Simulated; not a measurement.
# CO: a trial structure relaxed

Where does CO go from the start given, tenorite type (C2/c, No. 15)?

Program: an electronic-structure code. Level of theory: DFT r2SCAN, scalar-relativistic, plane waves, PAW. These are calculated values, not measurements.

1 further run of the same task is left out (set aside as unsound or not needed).

**1. Starting point**

It takes space group C2/c (No. 15, monoclinic). Conventional cell: a = 4.964 Å, b = 3.627 Å, c = 5.436 Å, α = 90.00°, β = 99.54°, γ = 90.00°. C (site symmetry -1) has 4 O at 2.07 to 2.08 Å as nearest neighbours. O (site symmetry 2) is surrounded by 4 C at 2.07 to 2.08 Å.

As a file:

```cif
data_structure
_symmetry_space_group_name_H-M 'C2/c'
_symmetry_Int_Tables_number 15
_cell_length_a 4.9638
_cell_length_b 3.6273
_cell_length_c 5.4355
_cell_angle_alpha 90.000
_cell_angle_beta 99.540
_cell_angle_gamma 90.000
_cell_volume 96.51
loop_
_atom_site_label
_atom_site_type_symbol
_atom_site_symmetry_multiplicity
_atom_site_Wyckoff_symbol
_atom_site_fract_x
_atom_site_fract_y
_atom_site_fract_z
_atom_site_occupancy
C1 C 4 c 0.25000 0.25000 0.00000 1
O1 O 4 e 0.50000 0.91840 0.25000 1
```

**2. Quick check of gap, pressure and forces**

Contents of input.yaml:

```yaml
crystal:
  lattice:
    - [2.481905584, -1.8136452061, 0.0]
    - [2.481905584, 1.8136452061, 0.0]
    - [-0.900866496, 0.0, 5.3603586037]
  atoms:
    - { symbol: C, position: [0.0, 0.5, 0.0] }
    - { symbol: C, position: [0.5, 0.0, 0.5] }
    - { symbol: O, position: [0.5816, 0.4184, 0.25] }
    - { symbol: O, position: [0.4184, 0.5816, 0.75] }
basis:
  ecutwfc: 500
kpoints:
  mp_grid: { grid: [6, 6, 4] }
hamiltonian:
  xc: r2scan
scf:
  occupations: { method: gaussian, width: 0.1 }
  lower_state_search: "off"
output:
  forces: true
  stress: true
  eigenvalues: true
```

On the command line:

```sh
dft run input.yaml --threads 1 --pin off --max-ram 2560MiB --backend cpu --events-out ev --progress --plain --runs-dir out
```

The log of the run, cut to the lines that bear on the results:

```text
[...]
SCF converged after 9 iterations
Free energy (F): -1623.024381 eV
[...]
E sigma→0 (E₀):  -1623.020122 eV
Entropy (-TS):   -0.008519 eV (-2.130 meV/atom)
Fermi energy:    2.211957 eV
[...]
--- Forces (eV/Å), atoms counted from 1 ---
  atom   1  C      0.00000000    -0.00000000     0.00000000
  atom   2  C      0.00000000     0.00000000     0.00000000
  atom   3  O      0.00000000     0.44295458     0.00000000
  atom   4  O      0.00000000    -0.44295458     0.00000000
[...]
--- Stress (GPa, compression-positive) ---
      -30.800065       0.000000       3.919617
        0.000000     -21.508947       0.000000
        3.919616       0.000000     -28.195806
  P = ⅓ Tr σ = -26.8349 GPa (-268.349 kbar)
--- Band table (eV; the first three rows and the last of 47) ---
  k-point 0: bands = ["-17.0731", "-15.9108", "-8.3537", "-5.3059", "-0.8641", "-0.5740", "-0.3656", "0.7638", "0.7994", "2.3754", "3.0113", "3.9608", "4.3678", "5.8913"]
[...]
```

It took 6.9 s on 1 thread of Arm Neoverse V1, shared host; peak memory 0.41 GiB.

From the probe: pressure -26.8 GPa, largest force 0.44 eV/Å, gap on this mesh none (metal). Stress or forces are large, so a loose relaxation on a coarse mesh comes first.

**3. Coarse relaxation**

input.yaml, as its differences from that of step 2:

```diff
@@ -23 +23,6 @@
   eigenvalues: true
+relax:
+  adjacent_minimum: "off"
+  f_tol: 0.04
+  max_steps: 70
+  cell: { stress_tol: 0.4 }
```

On the command line:

```sh
dft run input.yaml --threads 1 --pin off --max-ram 2560MiB --backend cpu --events-out ev --progress --plain --runs-dir out
```

The log of the run:

```text
Warning: RAYON_NUM_THREADS=1 ignored (pool sized by the plan → 1); use --threads N
Engine: dft, aarch64-unknown-linux-gnu
Pseudopotentials: kind: paw
Pseudopotential: C, paw, valence charge 4, recommended cutoff 500 eV (meta_gga), C.paw
Pseudopotential: O, paw, valence charge 6, recommended cutoff 500 eV (meta_gga), O.paw
Functional definition: r2SCAN
  parameter k0 = 0.174
  parameter k1 = 0.065
  parameter a1 = 4.9479
  exchange = r2scan_x(k0 = k0, k1 = k1, a1 = a1)
  correlation = r2scan_c
Crystal: 4 atoms, lattice volume = 48.257 Å³
Basis set: ecut = 500 eV, 1225 PW (Γ), exchange–correlation on 96×96×160 points (64 copies of the dense FFT grid, shifted against one another)
Bands: 14, of which v1, the nominal top of the filled ones, is band 10 counted from 1 (9 counted from 0)
Symmetry: 4 space group operations
Space group: C2/c (ITA 15), of the structure as read, at distance tolerance 3.6e-5 Å
k-points: 47 of 144
Non-local potential: C, projectors of the file, l = 0: 2, l = 1: 2, l = 2: 1
Non-local potential: O, projectors of the file, l = 0: 2, l = 1: 2, l = 2: 1
PAW form: soft (Blöchl's): semilocal exchange-correlation on the pseudo side does not see the compensation charge
PAW frozen core: C, regenerated for the run's functional (the file was generated under x = pbe(κ = 0.804, μ = 0.2195149727645171), c = pbe(β = 0.06672455060314922))
PAW frozen core: O, regenerated for the run's functional (the file was generated under x = pbe(κ = 0.804, μ = 0.2195149727645171), c = pbe(β = 0.06672455060314922))
PAW one-centre angular grid: C, 302 points (default); XC on 239 of its mesh's 2573 points in the sphere
PAW one-centre angular grid: O, 302 points (default); XC on 160 Gauss nodes
Initial density: superposition of atomic densities (neutral atoms: chi_scale 0, normalization atom), corrected by the library's trained network
Initial wavefunctions: pseudopotential atomic-orbital guess
Functional: x = r2scan, c = r2scan; τ floored in thin density (d = 2e-4 eV/Å³)
SCF iter   1: F=-1622.538087 eV  HF=-1623.097171 eV  |F-HF|=5.59e-1  |Δ(HF+E_count)|=         —  Δρ=3.39e-2  dr2=6.85e-1  dr2_τ=2.01e-1  ethr=1.77e-3  ⟨swp⟩=4.7  Hψ=3342  notcnv=0
preconditioner: auto → none  [insulator: Δε(μ)=0.104 eV  Ē_g=9.379 eV  σ=0.100 eV  W_gap=0.53  n_scr=12 (ndim 8)  ℏωp=23.9 eV  f_vac=0.000  D(μ)=0.78/eV (n_scr^D=2)  ε∞_Penn≈7.5]
SCF iter   2: F=-1618.061060 eV  HF=-1623.649400 eV  |F-HF|=5.59e0  |Δ(HF+E_count)|=   5.52e-1  Δρ=1.08e-1  dr2=6.43e0  dr2_τ=6.48e-1  ethr=1.77e-3  ⟨swp⟩=2.0  Hψ=1819  notcnv=0  recentre
SCF iter   3: F=-1622.991130 eV  HF=-1623.033070 eV  |F-HF|=4.19e-2  |Δ(HF+E_count)|=   6.16e-1  Δρ=1.04e-2  dr2=5.45e-2  dr2_τ=1.70e-3  ethr=1.77e-3  ⟨swp⟩=2.4  Hψ=1611  notcnv=0
SCF iter   4: F=-1622.989254 eV  HF=-1623.029592 eV  |F-HF|=4.03e-2  |Δ(HF+E_count)|=   3.48e-3  Δρ=8.90e-3  dr2=4.72e-2  dr2_τ=3.76e-3  ethr=2.72e-4  ⟨swp⟩=2.0  Hψ=1345  notcnv=0
SCF iter   5: F=-1623.017609 eV  HF=-1623.025503 eV  |F-HF|=7.89e-3  |Δ(HF+E_count)|=   4.09e-3  Δρ=3.93e-3  dr2=9.27e-3  dr2_τ=8.73e-5  ethr=2.36e-4  ⟨swp⟩=1.0  Hψ=846  notcnv=0
SCF iter   6: F=-1623.023562 eV  HF=-1623.024507 eV  |F-HF|=9.45e-4  |Δ(HF+E_count)|=   9.96e-4  Δρ=1.38e-3  dr2=1.11e-3  dr2_τ=2.51e-5  ethr=4.63e-5  ⟨swp⟩=1.0  Hψ=846  notcnv=0
SCF iter   7: F=-1623.024369 eV  HF=-1623.024383 eV  |F-HF|=1.38e-5  |Δ(HF+E_count)|=   1.24e-4  Δρ=1.76e-4  dr2=1.67e-5  dr2_τ=2.35e-7  ethr=5.56e-6  ⟨swp⟩=1.1  Hψ=849  notcnv=0
SCF iter   8: F=-1623.024380 eV  HF=-1623.024381 eV  |F-HF|=6.37e-7  |Δ(HF+E_count)|=   1.78e-6  Δρ=3.83e-5  dr2=7.64e-7  dr2_τ=4.25e-8  ethr=8.36e-8  ⟨swp⟩=1.9  Hψ=739  notcnv=0
SCF iter   9: F=-1623.024381 eV  HF=-1623.024381 eV  |F-HF|=1.71e-8  |Δ(HF+E_count)|=   7.07e-8  Δρ=6.26e-6  dr2=2.11e-8  dr2_τ=2.12e-9  ethr=5.00e-10  ⟨swp⟩=3.0  Hψ=2430  notcnv=0
SCF 1 converged in 9 iterations: F = -1623.024381 eV  dr2 = 2.11e-8
relax step   1: F+E_penalty+E_count = -1623.02438085 eV  Δ(F+E_penalty+E_count) = +0.000e0 eV  max|allowed force component| = 4.430e-1 eV/Å  Δτ_max = 0.0000 Å  P = -26.835 GPa  Ω = 48.257 Å³  (9 SCF iters, dr2 threshold 1.00e-7 eV, accepted)
Crystal: 4 atoms, lattice volume = 42.626 Å³
Basis set: ecut = 500 eV, 1123 PW (Γ), exchange–correlation on 96×96×160 points (64 copies of the dense FFT grid, shifted against one another)
Initial density: handed on by an earlier stage of this run
Initial wavefunctions: those handed on with the density
iter 1 solved again at ethr=6.38e-4 eV; its pass at ethr=3.10e-3 eV (dr2=1.28e-1 eV) is discarded
SCF iter   1: F=-1623.872529 eV  HF=-1623.855764 eV  |F-HF|=1.68e-2  |Δ(HF+E_count)|=         —  Δρ=1.69e-2  dr2=1.29e-1  dr2_τ=1.33e-1  ethr=6.38e-4  ⟨swp⟩=1.0  Hψ=5361  notcnv=0
preconditioner: auto → none  [metal: Δε(μ)=0.006 eV  Ē_g=9.980 eV  σ=0.100 eV  W_gap=0.03  n_scr=6 (ndim 8)  ℏωp=25.4 eV  f_vac=0.000  D(μ)=2.74/eV (n_scr^D=28)]
SCF iter   2: F=-1623.439575 eV  HF=-1624.057517 eV  |F-HF|=6.18e-1  |Δ(HF+E_count)|=   2.02e-1  Δρ=3.99e-2  dr2=7.11e-1  dr2_τ=8.12e-2  ethr=6.38e-4  ⟨swp⟩=2.0  Hψ=1479  notcnv=0  recentre
SCF iter   3: F=-1623.964956 eV  HF=-1623.965227 eV  |F-HF|=2.71e-4  |Δ(HF+E_count)|=   9.23e-2  Δρ=5.43e-3  dr2=7.52e-3  dr2_τ=1.94e-4  ethr=6.38e-4  ⟨swp⟩=2.5  Hψ=1581  notcnv=0
SCF iter   4: F=-1623.958712 eV  HF=-1623.967503 eV  |F-HF|=8.79e-3  |Δ(HF+E_count)|=   2.28e-3  Δρ=4.87e-3  dr2=1.10e-2  dr2_τ=8.79e-4  ethr=3.76e-5  ⟨swp⟩=2.4  Hψ=1439  notcnv=0
SCF iter   5: F=-1623.966457 eV  HF=-1623.966578 eV  |F-HF|=1.21e-4  |Δ(HF+E_count)|=   9.26e-4  Δρ=7.10e-4  dr2=2.08e-4  dr2_τ=1.51e-5  ethr=3.76e-5  ⟨swp⟩=2.0  Hψ=942  notcnv=0
SCF iter   6: F=-1623.966578 eV  HF=-1623.966579 eV  |F-HF|=1.43e-6  |Δ(HF+E_count)|=   1.58e-6  Δρ=9.93e-5  dr2=2.84e-6  dr2_τ=2.36e-7  ethr=1.04e-6  ⟨swp⟩=2.9  Hψ=1176  notcnv=0
SCF iter   7: F=-1623.966576 eV  HF=-1623.966579 eV  |F-HF|=2.35e-6  |Δ(HF+E_count)|=   5.70e-7  Δρ=8.36e-5  dr2=3.21e-6  dr2_τ=2.43e-7  ethr=2.00e-9  ⟨swp⟩=5.0  Hψ=3084  notcnv=0
SCF iter   8: F=-1623.966578 eV  HF=-1623.966578 eV  |F-HF|=1.81e-7  |Δ(HF+E_count)|=   1.31e-7  Δρ=2.38e-5  dr2=2.63e-7  dr2_τ=1.96e-8  ethr=2.00e-9  ⟨swp⟩=3.0  Hψ=2192  notcnv=0
SCF 2 converged in 8 iterations: F = -1623.966578 eV  dr2 = 2.63e-7
relax step   2: F+E_penalty+E_count = -1623.96657827 eV  Δ(F+E_penalty+E_count) = -9.422e-1 eV  max|allowed force component| = 3.830e-1 eV/Å  Δτ_max = 0.0144 Å  P = -24.159 GPa  Ω = 42.626 Å³  energy of the carried Pulay correction = +1.946e-3 eV  (8 SCF iters, dr2 threshold 4.00e-7 eV, accepted)
Crystal: 4 atoms, lattice volume = 38.450 Å³
Basis set: ecut = 500 eV, 963 PW (Γ), exchange–correlation on 96×96×160 points (64 copies of the dense FFT grid, shifted against one another)
iter 1 solved again at ethr=6.93e-4 eV; its pass at ethr=3.10e-3 eV (dr2=1.39e-1 eV) is discarded
SCF iter   1: F=-1624.567680 eV  HF=-1624.575338 eV  |F-HF|=7.66e-3  |Δ(HF+E_count)|=         —  Δρ=1.91e-2  dr2=1.38e-1  dr2_τ=1.26e-1  ethr=6.93e-4  ⟨swp⟩=1.0  Hψ=5521  notcnv=0
preconditioner: auto → none  [metal: Δε(μ)=0.047 eV  Ē_g=10.802 eV  σ=0.100 eV  W_gap=0.26  n_scr=6 (ndim 8)  ℏωp=26.8 eV  f_vac=0.000  D(μ)=2.32/eV (n_scr^D=26)]
SCF iter   2: F=-1624.361990 eV  HF=-1624.721230 eV  |F-HF|=3.59e-1  |Δ(HF+E_count)|=   1.46e-1  Δρ=3.34e-2  dr2=4.15e-1  dr2_τ=5.40e-2  ethr=6.91e-4  ⟨swp⟩=2.1  Hψ=1452  notcnv=0  recentre
SCF iter   3: F=-1624.655546 eV  HF=-1624.656831 eV  |F-HF|=1.29e-3  |Δ(HF+E_count)|=   6.44e-2  Δρ=6.68e-3  dr2=1.02e-2  dr2_τ=2.44e-4  ethr=6.91e-4  ⟨swp⟩=2.6  Hψ=1570  notcnv=0  defer=1
SCF iter   4: F=-1624.654979 eV  HF=-1624.658487 eV  |F-HF|=3.51e-3  |Δ(HF+E_count)|=   1.66e-3  Δρ=3.46e-3  dr2=4.43e-3  dr2_τ=3.80e-4  ethr=5.12e-5  ⟨swp⟩=2.1  Hψ=1378  notcnv=0  defer=1
SCF iter   5: F=-1624.657992 eV  HF=-1624.658019 eV  |F-HF|=2.67e-5  |Δ(HF+E_count)|=   4.68e-4  Δρ=5.32e-4  dr2=7.50e-5  dr2_τ=5.75e-6  ethr=2.21e-5  ⟨swp⟩=2.1  Hψ=972  notcnv=0  defer=1
SCF iter   6: F=-1624.658021 eV  HF=-1624.658022 eV  |F-HF|=6.58e-7  |Δ(HF+E_count)|=   2.98e-6  Δρ=5.94e-5  dr2=1.16e-6  dr2_τ=1.09e-7  ethr=3.75e-7  ⟨swp⟩=2.2  Hψ=1036  notcnv=0  defer=1
SCF iter   7: F=-1624.658022 eV  HF=-1624.658022 eV  |F-HF|=2.05e-7  |Δ(HF+E_count)|=   1.25e-7  Δρ=3.23e-5  dr2=3.61e-7  dr2_τ=2.85e-8  ethr=2.00e-9  ⟨swp⟩=5.1  Hψ=2961  notcnv=0
SCF 3 converged in 7 iterations: F = -1624.658022 eV  dr2 = 3.61e-7
relax step   3: F+E_penalty+E_count = -1624.65802169 eV  Δ(F+E_penalty+E_count) = -6.914e-1 eV  max|allowed force component| = 4.334e-1 eV/Å  Δτ_max = 0.0219 Å  P = -20.736 GPa  Ω = 38.450 Å³  energy of the carried Pulay correction = +3.553e-3 eV  (7 SCF iters, dr2 threshold 4.00e-7 eV, accepted)
[... from here on, the SCF cycles and remarks between the steps are left out ...]
relax step   4: F+E_penalty+E_count = -1625.19258773 eV  Δ(F+E_penalty+E_count) = -5.346e-1 eV  max|allowed force component| = 5.351e-1 eV/Å  Δτ_max = 0.0302 Å  P = -16.180 GPa  Ω = 35.328 Å³  energy of the carried Pulay correction = +4.860e-3 eV  (7 SCF iters, dr2 threshold 4.00e-7 eV, accepted)
relax step   5: F+E_penalty+E_count = -1625.65291422 eV  Δ(F+E_penalty+E_count) = -4.603e-1 eV  max|allowed force component| = 5.204e-1 eV/Å  Δτ_max = 0.0698 Å  P = -15.450 GPa  Ω = 33.630 Å³  energy of the carried Pulay correction = +5.613e-3 eV  (7 SCF iters, dr2 threshold 4.00e-7 eV, accepted)
relax step   6: F+E_penalty+E_count = -1626.07034397 eV  Δ(F+E_penalty+E_count) = -4.174e-1 eV  max|allowed force component| = 5.902e-1 eV/Å  Δτ_max = 0.0477 Å  P = -10.133 GPa  Ω = 31.270 Å³  energy of the carried Pulay correction = +6.712e-3 eV  (6 SCF iters, dr2 threshold 4.00e-7 eV, accepted)
relax step   7: F+E_penalty+E_count = -1626.35423088 eV  Δ(F+E_penalty+E_count) = -2.839e-1 eV  max|allowed force component| = 1.154e-1 eV/Å  Δτ_max = 0.0889 Å  P = -6.417 GPa  Ω = 29.666 Å³  energy of the carried Pulay correction = +7.497e-3 eV  (6 SCF iters, dr2 threshold 4.00e-7 eV, accepted)
relax step   8: F+E_penalty+E_count = -1626.41005999 eV  Δ(F+E_penalty+E_count) = -5.583e-2 eV  max|allowed force component| = 1.345e-3 eV/Å  Δτ_max = 0.0201 Å  P = +3.814 GPa  Ω = 27.491 Å³  energy of the carried Pulay correction = +8.613e-3 eV  (6 SCF iters, dr2 threshold 4.00e-7 eV, accepted)
relax step   9: F+E_penalty+E_count = -1626.42947349 eV  Δ(F+E_penalty+E_count) = -1.941e-2 eV  max|allowed force component| = 4.000e-3 eV/Å  Δτ_max = 0.0023 Å  P = -0.137 GPa  Ω = 28.280 Å³  energy of the carried Pulay correction = +8.201e-3 eV  (6 SCF iters, dr2 threshold 4.00e-7 eV, accepted)
relax step  10: F+E_penalty+E_count = -1626.42986180 eV  Δ(F+E_penalty+E_count) = -3.883e-4 eV  max|allowed force component| = 7.212e-4 eV/Å  Δτ_max = 0.0005 Å  P = -0.001 GPa  Ω = 28.232 Å³  energy of the carried Pulay correction = +8.226e-3 eV  (4 SCF iters, dr2 threshold 4.00e-7 eV, accepted)
Basis set: ecut = 500 eV, 733 PW (Γ), exchange–correlation on 72×72×144 points (64 copies of the dense FFT grid, shifted against one another)
Initial wavefunctions: pseudopotential atomic-orbital guess (no wavefunctions were taken with the density)
iter 1 solved again at ethr=2.51e-7 eV; its pass at ethr=3.10e-3 eV (dr2=5.02e-5 eV) is discarded
SCF iter   1: F=-1626.419883 eV  HF=-1626.419734 eV  |F-HF|=1.50e-4  |Δ(HF+E_count)|=         —  Δρ=1.39e-3  dr2=4.53e-5  dr2_τ=2.85e-4  ethr=2.51e-7  ⟨swp⟩=2.9  Hψ=5116  notcnv=0
preconditioner: auto → none  [metal: Δε(μ)=0.116 eV  Ē_g=14.262 eV  σ=0.100 eV  W_gap=0.49  n_scr=2 (ndim 8)  ℏωp=31.3 eV  f_vac=0.000  D(μ)=1.46/eV (n_scr^D=16)]
SCF iter   2: F=-1626.419886 eV  HF=-1626.419852 eV  |F-HF|=3.43e-5  |Δ(HF+E_count)|=   1.18e-4  Δρ=6.94e-4  dr2=1.15e-5  dr2_τ=1.60e-5  ethr=2.26e-7  ⟨swp⟩=2.0  Hψ=1296  notcnv=0
SCF iter   3: F=-1626.419884 eV  HF=-1626.419889 eV  |F-HF|=4.48e-6  |Δ(HF+E_count)|=   3.67e-5  Δρ=1.57e-4  dr2=5.50e-6  dr2_τ=6.75e-7  ethr=5.77e-8  ⟨swp⟩=2.0  Hψ=1306  notcnv=0
SCF iter   4: F=-1626.419885 eV  HF=-1626.419885 eV  |F-HF|=6.07e-8  |Δ(HF+E_count)|=   3.41e-6  Δρ=2.25e-5  dr2=2.49e-8  dr2_τ=2.26e-8  ethr=2.75e-8  ⟨swp⟩=2.6  Hψ=1224  notcnv=0
SCF iter   5: F=-1626.419887 eV  HF=-1626.419887 eV  |F-HF|=1.84e-9  |Δ(HF+E_count)|=   1.71e-6  Δρ=5.71e-6  dr2=1.83e-9  dr2_τ=1.27e-9  ethr=1.28e-11  ⟨swp⟩=5.1  Hψ=2596  notcnv=0
SCF iter   6: F=-1626.419887 eV  HF=-1626.419887 eV  |F-HF|=1.64e-11  |Δ(HF+E_count)|=   2.58e-9  Δρ=6.11e-7  dr2=5.35e-11  dr2_τ=8.70e-12  ethr=9.17e-12  ⟨swp⟩=2.7  Hψ=2407  notcnv=0
SCF 11 converged in 6 iterations: F = -1626.419887 eV  dr2 = 5.35e-11
relax step  11: F+E_penalty+E_count = -1626.41988706 eV  Δ(F+E_penalty+E_count) = +9.975e-3 eV  max|allowed force component| = 4.795e-4 eV/Å  Δτ_max = 0.0000 Å  P = +0.022 GPa  Ω = 28.232 Å³  stress off target by 8.51e-2 GPa  SCF on the basis re-selected at this cell (its energy is not comparable with the rows above)  (6 SCF iters)
basis re-selected at this cell: Δ(F+E_penalty+E_count) = +9.975e-3 eV, ΔP = +0.024 GPa vs the last step (what re-selecting the basis moved, of the pressure what is left beyond the Pulay correction that the steps carried, after the strain that the cell walked since its last selection, with what the two solves' SCF thresholds leave and, on support functions, any second-order correction that the steps lacked; it is no measure of the basis error at this ecutwfc). The dense FFT grid was sized anew with the basis: this SCF ran on 18×18×36 points, the steps before it on 24×24×40, so part of this shift can come from that change (see relax.cell in the input reference). This SCF's stress stands 8.51e-2 GPa from its target on what of the cell is left free (relax.cell.stress_tol is 4.00e-1 GPa) and its largest allowed force component is 4.79e-4 eV/Å (relax.f_tol is 4.00e-2 eV/Å): within both
SCF converged after 6 iterations
Free energy (F): -1626.419887 eV
Harris-Foulkes:  -1626.419887 eV  (|F-HF|=1.64e-11)
Internal energy: -1626.412576 eV  (E = F + TS)
E sigma→0 (E₀):  -1626.416232 eV
Entropy (-TS):   -0.007311 eV (-1.828 meV/atom)
Fermi energy:    10.115294 eV
--- Per-component energies (eV) ---
  E_band       = -8.322693
  E_kinetic    = 507.604293
  E_local      = -695.221877  (includes V_loc(G=0)·N_el)
  E_nonlocal   = 148.797707
  E_hartree    = 211.794020
  E_xc         = -234.679083
  E_vxc        = -333.858615  (∫ρ·V_xc dr)
  E_paw        = -515.937956  (= ΣΔE_a)
  E_vpaw       = -79.866428  (= ΣTr[D̂ρ^β])
  E_aug_tail   = 0.001791  (compensation charges beyond the density's cutoff)
  E_vtau       = 20.632569  (kinetic-family band-sum trace: ∫τ·v_τ [+ j·A + Jᵃ·Aᵃ] dr)
  E_ewald      = -1048.658041
  E_core_change = -0.113429  (= ΣΔE_core)
  E_smearing   = -0.007311  (= −TS)
  E_closure    = 0.000000  (closes the sum)
  Σ components = -1626.419887   (vs F -1626.419887, Δ=0.00e0)
--- Forces (eV/Å), atoms counted from 1 ---
  atom   1  C     -0.00000000    -0.00000000     0.00000000
  atom   2  C      0.00000000     0.00000000     0.00000000
  atom   3  O     -0.00000000     0.00047949     0.00000000
  atom   4  O      0.00000000    -0.00047949    -0.00000000
  max |Σ_I F_I| component: 9.86e-30 eV/Å
--- Stress (GPa, compression-positive) ---
       -0.043827      -0.000000       0.028359
       -0.000000       0.085071      -0.000000
        0.028360      -0.000000       0.025287
  P = ⅓ Tr σ = 0.0222 GPa (0.222 kbar)
--- Band table (eV; the first three rows and the last of 47) ---
  k-point 0: bands = ["-15.8132", "-13.3115", "-6.3620", "2.5595", "3.8721", "3.8730", "4.4906", "6.3443", "6.3449", "11.8926", "12.6061", "12.6089", "13.8527", "16.2679"]
  k-point 1: bands = ["-15.5525", "-13.8512", "-5.3038", "0.1923", "4.0673", "4.0680", "5.9380", "5.9383", "6.5571", "10.8236", "13.2687", "13.2711", "14.5662", "16.0526"]
  k-point 2: bands = ["-14.8217", "-14.8217", "-2.8315", "-2.8315", "4.3673", "4.3673", "5.4514", "5.4514", "8.8925", "8.8925", "14.2375", "14.2375", "15.4559", "15.4559"]
  k-point 46: bands = ["-11.5018", "-11.5018", "-2.0442", "-2.0442", "0.5393", "0.5393", "1.7573", "1.7573", "6.6030", "6.6030", "10.5570", "10.5570", "15.8787", "15.8787"]
--- Relaxed structure (10 steps of the walk, 10 accepted, 1 SCFs on fresh bases) ---
  F+E_penalty+E_count = -1626.41988706 eV   max|allowed force component| = 4.795e-4 eV/Å   (the final SCF, on the basis selected at the relaxed cell)
  cell:  # Å, volume = 28.2319 Å³
    - [1.7043639500179044, -1.7076191520580588, 0.12371213599008674]
    - [1.7043639500179044, 1.7076191520580588, 0.12371213599008674]
    - [-0.35144889179022976, 0.0, 4.824661866633242]
  atoms:
    - { symbol: C, position: [1.9081958235744878e-17, 0.5, 0.0] }
    - { symbol: C, position: [0.5, 8.326672684688674e-17, 0.5000000000000001] }
    - { symbol: O, position: [0.4999929954412576, 0.5000070045587426, 0.25000000000000006] }
    - { symbol: O, position: [0.5000070045587426, 0.49999299544125764, 0.7500000000000002] }
```

It took 71 s on 1 thread of Arm Neoverse V1, shared host; peak memory 0.43 GiB.

Step by step:

```
step  E - E(step 1) (eV/cell)  largest force component (eV/Å)  pressure (GPa)  volume (Å³)
   1                   0.0000                          0.4430          -26.83        48.26
   2                  -0.9422                          0.3830          -24.16        42.63
   3                  -1.6336                          0.4334          -20.74        38.45
   4                  -2.1682                          0.5351          -16.18        35.33
   5                  -2.6285                          0.5204          -15.45        33.63
   6                  -3.0460                          0.5902          -10.13        31.27
   7                  -3.3299                          0.1154           -6.42        29.67
   8                  -3.3857                          0.0013            3.81        27.49
   9                  -3.4051                          0.0040           -0.14        28.28
  10                  -3.4055                          0.0007            0.00        28.23
  11                  -3.3955                          0.0005            0.02        28.23
```

Step 1 is the start. Step 11 repeats the geometry before it on a plane-wave basis chosen anew for that cell, so its energy need not be comparable with the rows above.

Lengths and angles in the start's conventional setting:

|  | before | after | change |
| --- | --- | --- | --- |
| a (Å) | 4.964 | 3.418 | -31.1 % |
| b (Å) | 3.627 | 3.415 | -5.8 % |
| c (Å) | 5.436 | 4.837 | -11.0 % |
| β (°) | 99.54 | 90.01 | -9.6 % |
| volume (Å³/atom) | 12.06 | 7.06 | -41.5 % |
| shortest distance (Å) | 2.067 | 1.709 | -17.3 % |
| space group (0.01 Å) | C2/c | P4_2/mmc | changed |

Forces and stress were held to the start's 4 operations: a distortion of lower symmetry was not tested.

[end of part 1 of 2]
